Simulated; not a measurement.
# Filling a parabolic well with ω = 1.2 hartree*, with a point charge of +1 at the centre, 8 to 13 electrons, part 2 of 2

a radial solver, non-relativistic spin-polarised Kohn-Sham, PBE, spherically averaged shells. The steps go on from the part before.

## 6. Electron number 12

Candidate: add 1d up. The run's settings:

```ini
kind = parabolic
xc = PBE
omega = 1.2  # hartree
z = 1  # e
electrons = 12
background = 0  # e
configuration = 1s2 1p6 1d(up 2, down 0) 2s2
```

Results of the run (chosen fields of its result record, rounded):

```text
{
  "status": "converged",
  "energy_total [hartree]": 64.477143,
  "energy_kinetic [hartree]": 14.23861,
  "energy_external [hartree]": 16.81376,
  "energy_hartree [hartree]": 39.40931,
  "energy_xc [hartree]": -5.984523,
  "energy_background [hartree]": 0.0,
  "orbitals [level, occupation, hartree, mean radius in bohr]": [
    ["1s up", 1, 7.5055, 1.1887],
    ["1p up", 3, 8.37919, 1.66941],
    ["1d up", 2, 9.1967, 1.93938],
    ["2s up", 1, 9.09327, 1.66165],
    ["1s down", 1, 7.53149, 1.17064],
    ["1p down", 3, 8.42911, 1.66054],
    ["2s down", 1, 9.1323, 1.67306]
  ],
  "r2_mean [bohr^2]": 3.050774,
  "mag [bohr magneton]": 2,
  "err": 3.7e-10
}
```

Candidate: add 1d down. Changed: configuration = 1s2 1p6 1d(up 1, down 1) 2s2.

Result:

```text
{
  "status": "converged",
  "energy_total [hartree]": 64.5059146,
  "energy_kinetic [hartree]": 14.2331,
  "energy_external [hartree]": 16.82426,
  "energy_hartree [hartree]": 39.40289,
  "energy_xc [hartree]": -5.954334,
  "energy_background [hartree]": 0.0,
  "orbitals [level, occupation, hartree, mean radius in bohr]": [
    ["1s up", 1, 7.51724, 1.18018],
    ["1p up", 3, 8.402, 1.66557],
    ["1d up", 1, 9.22294, 1.93905],
    ["2s up", 1, 9.11023, 1.66702],
    ["1s down", 1, 7.51724, 1.18018],
    ["1p down", 3, 8.402, 1.66557],
    ["1d down", 1, 9.22294, 1.93905],
    ["2s down", 1, 9.11023, 1.66702]
  ],
  "r2_mean [bohr^2]": 3.05183,
  "mag [bohr magneton]": 0,
  "err": 1.5e-09
}
```

Candidate: add 1f up. Changed: configuration = 1s2 1p6 1d(up 1, down 0) 2s2 1f(up 1, down 0).

Result:

```text
{
  "status": "converged",
  "energy_total [hartree]": 65.3499025,
  "energy_kinetic [hartree]": 14.85343,
  "energy_external [hartree]": 17.34602,
  "energy_hartree [hartree]": 39.08767,
  "energy_xc [hartree]": -5.937216,
  "energy_background [hartree]": 0.0,
  "orbitals [level, occupation, hartree, mean radius in bohr]": [
    ["1s up", 1, 7.47455, 1.18252],
    ["1p up", 3, 8.35629, 1.66611],
    ["1d up", 1, 9.17686, 1.93756],
    ["2s up", 1, 9.06708, 1.66289],
    ["1f up", 1, 10.0504, 2.15083],
    ["1s down", 1, 7.4941, 1.1644],
    ["1p down", 3, 8.4014, 1.65276],
    ["2s down", 1, 9.11023, 1.67128]
  ],
  "r2_mean [bohr^2]": 3.108113,
  "mag [bohr magneton]": 2,
  "err": 2e-09
}
```

Candidate: move 1d up to 1d down: the same state as a run above.

Candidate: move 2s down to 1d up. Changed: configuration = 1s2 1p6 1d(up 3, down 0) 2s(up 1, down 0).

Result:

```text
{
  "status": "converged",
  "energy_total [hartree]": 64.527,
  "energy_kinetic [hartree]": 14.20743,
  "energy_external [hartree]": 17.17143,
  "energy_hartree [hartree]": 39.19679,
  "energy_xc [hartree]": -6.048651,
  "energy_background [hartree]": 0.0,
  "orbitals [level, occupation, hartree, mean radius in bohr]": [
    ["1s up", 1, 7.43034, 1.14712],
    ["1p up", 3, 8.3545, 1.6608],
    ["1d up", 3, 9.17965, 1.93702],
    ["2s up", 1, 9.01905, 1.66354],
    ["1s down", 1, 7.51177, 1.14677],
    ["1p down", 3, 8.44482, 1.64096]
  ],
  "r2_mean [bohr^2]": 3.051066,
  "mag [bohr magneton]": 4,
  "err": 5.8e-10
}
```

Candidate: move 2s down to 1d down. Changed: configuration = 1s2 1p6 1d(up 2, down 1) 2s(up 1, down 0).

Result:

```text
{
  "status": "converged",
  "energy_total [hartree]": 64.6054301,
  "energy_kinetic [hartree]": 14.19226,
  "energy_external [hartree]": 17.20432,
  "energy_hartree [hartree]": 39.17563,
  "energy_xc [hartree]": -5.966779,
  "energy_background [hartree]": 0.0,
  "orbitals [level, occupation, hartree, mean radius in bohr]": [
    ["1s up", 1, 7.43767, 1.13839],
    ["1p up", 3, 8.37397, 1.65722],
    ["1d up", 2, 9.20229, 1.93699],
    ["2s up", 1, 9.03216, 1.66895],
    ["1s down", 1, 7.49585, 1.15753],
    ["1p down", 3, 8.41318, 1.64793],
    ["1d down", 1, 9.25074, 1.93042]
  ],
  "r2_mean [bohr^2]": 3.053919,
  "mag [bohr magneton]": 2,
  "err": 1.1e-09
}
```

| candidate | configuration | above the lowest (hartree*) |
| --- | --- | --- |
| add 1d up | 1s2 1p6 1d(up 2, down 0) 2s2 | lowest |
| add 1d down | 1s2 1p6 1d(up 1, down 1) 2s2 | 0.0288 |
| add 1f up | 1s2 1p6 1d(up 1, down 0) 2s2 1f(up 1, down 0) | 0.873 |
| move 1d up to 1d down | 1s2 1p6 1d(up 1, down 1) 2s2 | 0.0288 |
| move 2s down to 1d up | 1s2 1p6 1d(up 3, down 0) 2s(up 1, down 0) | 0.0499 |
| move 2s down to 1d down | 1s2 1p6 1d(up 2, down 1) 2s(up 1, down 0) | 0.128 |

Lowest: 1s2 1p6 1d(up 2, down 0) 2s2.

From the same record, its empty bound levels (hartree) and its density (bohr, e/bohr³):

```text
empty: [["1f up", 10.069], ["2p up", 10.23], ["1g up", 10.992], ["1d down", 9.2546], ["1f down", 10.127], ["2p down", 10.264], ["1g down", 11.047]]
r: [0.06987, 0.2454, 0.421, 0.5965, 0.7721, 0.9477, 1.123, 1.299, 1.474, 1.65, 1.825, 2.001, 2.177, 2.352, 2.528, 2.703, 2.879, 3.054, 3.23, 3.406]
n: [1.672, 1.167, 0.8173, 0.5855, 0.44, 0.3547, 0.3068, 0.2763, 0.2492, 0.217, 0.1783, 0.1358, 0.09503, 0.06095, 0.03563, 0.01914, 0.009399, 0.004254, 0.001754, 0.0006608]
```

## 7. 13 electrons

Candidate: add 1d up. The run's settings:

```ini
kind = parabolic
xc = PBE
omega = 1.2  # hartree
z = 1  # e
electrons = 13
background = 0  # e
configuration = 1s2 1p6 1d(up 3, down 0) 2s2
```

Results of the run (chosen fields of its result record, rounded):

```text
{
  "status": "converged",
  "energy_total [hartree]": 73.8813434,
  "energy_kinetic [hartree]": 15.44207,
  "energy_external [hartree]": 19.9088,
  "energy_hartree [hartree]": 45.05634,
  "energy_xc [hartree]": -6.525873,
  "energy_background [hartree]": 0.0,
  "orbitals [level, occupation, hartree, mean radius in bohr]": [
    ["1s up", 1, 7.96364, 1.20437],
    ["1p up", 3, 8.81437, 1.6912],
    ["1d up", 3, 9.61115, 1.96156],
    ["2s up", 1, 9.51001, 1.67533],
    ["1s down", 1, 8.00045, 1.1785],
    ["1p down", 3, 8.88416, 1.67908],
    ["2s down", 1, 9.56375, 1.69151]
  ],
  "r2_mean [bohr^2]": 3.194871,
  "mag [bohr magneton]": 3,
  "err": 6.2e-10
}
```

Candidate: add 1d down. Changed: configuration = 1s2 1p6 1d(up 2, down 1) 2s2.

Result:

```text
{
  "status": "converged",
  "energy_total [hartree]": 73.9343662,
  "energy_kinetic [hartree]": 15.43226,
  "energy_external [hartree]": 19.92811,
  "energy_hartree [hartree]": 45.04433,
  "energy_xc [hartree]": -6.470337,
  "energy_background [hartree]": 0.0,
  "orbitals [level, occupation, hartree, mean radius in bohr]": [
    ["1s up", 1, 7.97381, 1.19654],
    ["1p up", 3, 8.83418, 1.68807],
    ["1d up", 2, 9.63362, 1.9615],
    ["2s up", 1, 9.52388, 1.6802],
    ["1s down", 1, 7.98597, 1.18807],
    ["1p down", 3, 8.85708, 1.68418],
    ["1d down", 1, 9.65988, 1.96108],
    ["2s down", 1, 9.54138, 1.68548]
  ],
  "r2_mean [bohr^2]": 3.196683,
  "mag [bohr magneton]": 1,
  "err": 1.3e-09
}
```

Candidate: add 1f up. Changed: configuration = 1s2 1p6 1d(up 2, down 0) 2s2 1f(up 1, down 0).

Result:

```text
{
  "status": "converged",
  "energy_total [hartree]": 74.7347833,
  "energy_kinetic [hartree]": 16.05318,
  "energy_external [hartree]": 20.4315,
  "energy_hartree [hartree]": 44.73039,
  "energy_xc [hartree]": -6.480291,
  "energy_background [hartree]": 0.0,
  "orbitals [level, occupation, hartree, mean radius in bohr]": [
    ["1s up", 1, 7.93392, 1.19826],
    ["1p up", 3, 8.79236, 1.68764],
    ["1d up", 2, 9.59233, 1.9594],
    ["2s up", 1, 9.48546, 1.6763],
    ["1f up", 1, 10.4467, 2.17204],
    ["1s down", 1, 7.96469, 1.17242],
    ["1p down", 3, 8.85768, 1.67133],
    ["2s down", 1, 9.5428, 1.68971]
  ],
  "r2_mean [bohr^2]": 3.246983,
  "mag [bohr magneton]": 3,
  "err": 3.3e-10
}
```

Candidate: move 1d up to 1d down: the same state as a run above.

Candidate: move 2s down to 1d up. Changed: configuration = 1s2 1p6 1d(up 4, down 0) 2s(up 1, down 0).

Result:

```text
{
  "status": "converged",
  "energy_total [hartree]": 73.9155523,
  "energy_kinetic [hartree]": 15.41315,
  "energy_external [hartree]": 20.25562,
  "energy_hartree [hartree]": 44.85736,
  "energy_xc [hartree]": -6.610579,
  "energy_background [hartree]": 0.0,
  "orbitals [level, occupation, hartree, mean radius in bohr]": [
    ["1s up", 1, 7.89106, 1.16108],
    ["1p up", 3, 8.79233, 1.6822],
    ["1d up", 4, 9.59679, 1.95919],
    ["2s up", 1, 9.43838, 1.67827],
    ["1s down", 1, 7.98108, 1.15417],
    ["1p down", 3, 8.90007, 1.65926]
  ],
  "r2_mean [bohr^2]": 3.194579,
  "mag [bohr magneton]": 5,
  "err": 2.6e-10
}
```

Candidate: move 2s down to 1d down. Changed: configuration = 1s2 1p6 1d(up 3, down 1) 2s(up 1, down 0).

Result:

```text
{
  "status": "converged",
  "energy_total [hartree]": 74.0150941,
  "energy_kinetic [hartree]": 15.39428,
  "energy_external [hartree]": 20.29606,
  "energy_hartree [hartree]": 44.83138,
  "energy_xc [hartree]": -6.506628,
  "energy_background [hartree]": 0.0,
  "orbitals [level, occupation, hartree, mean radius in bohr]": [
    ["1s up", 1, 7.89719, 1.15278],
    ["1p up", 3, 8.80943, 1.67913],
    ["1d up", 3, 9.6165, 1.95933],
    ["2s up", 1, 9.44909, 1.68338],
    ["1s down", 1, 7.9651, 1.16496],
    ["1p down", 3, 8.86866, 1.6663],
    ["1d down", 1, 9.68774, 1.95243]
  ],
  "r2_mean [bohr^2]": 3.197947,
  "mag [bohr magneton]": 3,
  "err": 1.8e-09
}
```

| candidate | configuration | above the lowest (hartree*) |
| --- | --- | --- |
| add 1d up | 1s2 1p6 1d(up 3, down 0) 2s2 | lowest |
| add 1d down | 1s2 1p6 1d(up 2, down 1) 2s2 | 0.0530 |
| add 1f up | 1s2 1p6 1d(up 2, down 0) 2s2 1f(up 1, down 0) | 0.853 |
| move 1d up to 1d down | 1s2 1p6 1d(up 2, down 1) 2s2 | 0.0530 |
| move 2s down to 1d up | 1s2 1p6 1d(up 4, down 0) 2s(up 1, down 0) | 0.0342 |
| move 2s down to 1d down | 1s2 1p6 1d(up 3, down 1) 2s(up 1, down 0) | 0.134 |

The series goes on from 1s2 1p6 1d(up 3, down 0) 2s2.

## 8. The series side by side

| N | configuration | unpaired | chemical potential (hartree*) | addition energy (hartree*) | rms radius (bohr*) |
| --- | --- | --- | --- | --- | --- |
| 8 | 1s2 1p6 | 0 | 6.291 | 1.22 | 1.53 |
| 9 | 1s2 1p6 2s(up 1, down 0) | 1 | 7.515 | 0.515 | 1.59 |
| 10 | 1s2 1p6 2s2 | 0 | 8.031 | 0.540 | 1.65 |
| 11 | 1s2 1p6 1d(up 1, down 0) 2s2 | 1 | 8.570 | 0.418 | 1.70 |
| 12 | 1s2 1p6 1d(up 2, down 0) 2s2 | 2 | 8.988 | 0.416 | 1.75 |
| 13 | 1s2 1p6 1d(up 3, down 0) 2s2 | 3 | 9.404 | - | 1.79 |

Chemical potential E(N) - E(N-1); addition energy E(N+1) + E(N-1) - 2E(N).

Density of N = 13:

r (bohr*), 4πr² × density and a bar:
```
     0.07       0.11 
     0.34       1.38 #####
     0.61       2.63 ##########
     0.88       3.69 ##############
     1.15       5.08 ###################
     1.42       6.83 #########################
     1.69       8.09 ##############################
     1.96       7.87 #############################
     2.23       6.09 #######################
     2.50       3.70 ##############
     2.77       1.78 ######
     3.04       0.69 ##
     3.31       0.21 #
     3.58       0.05
```

## 9. Results

This closing draws on all 2 parts.

| quantity | value |
| --- | --- |
| closed shells at N | 8 and 10 |
| largest addition energy | 1.22 hartree* at N = 8 (of N = 8 to 12) |
| most unpaired electrons | 3 at N = 13 |
| configuration at N = 13 | 1s2 1p6 1d(up 3, down 0) 2s2 |

**Reading.** Shells close at N = 8 and 10; the largest second difference falls on N = 8. The largest moment in range is 3, first at N = 13: exchange favours parallel spins in open shells. The model keeps every shell spherical, so real clusters and dots, which can deform, may order levels otherwise.
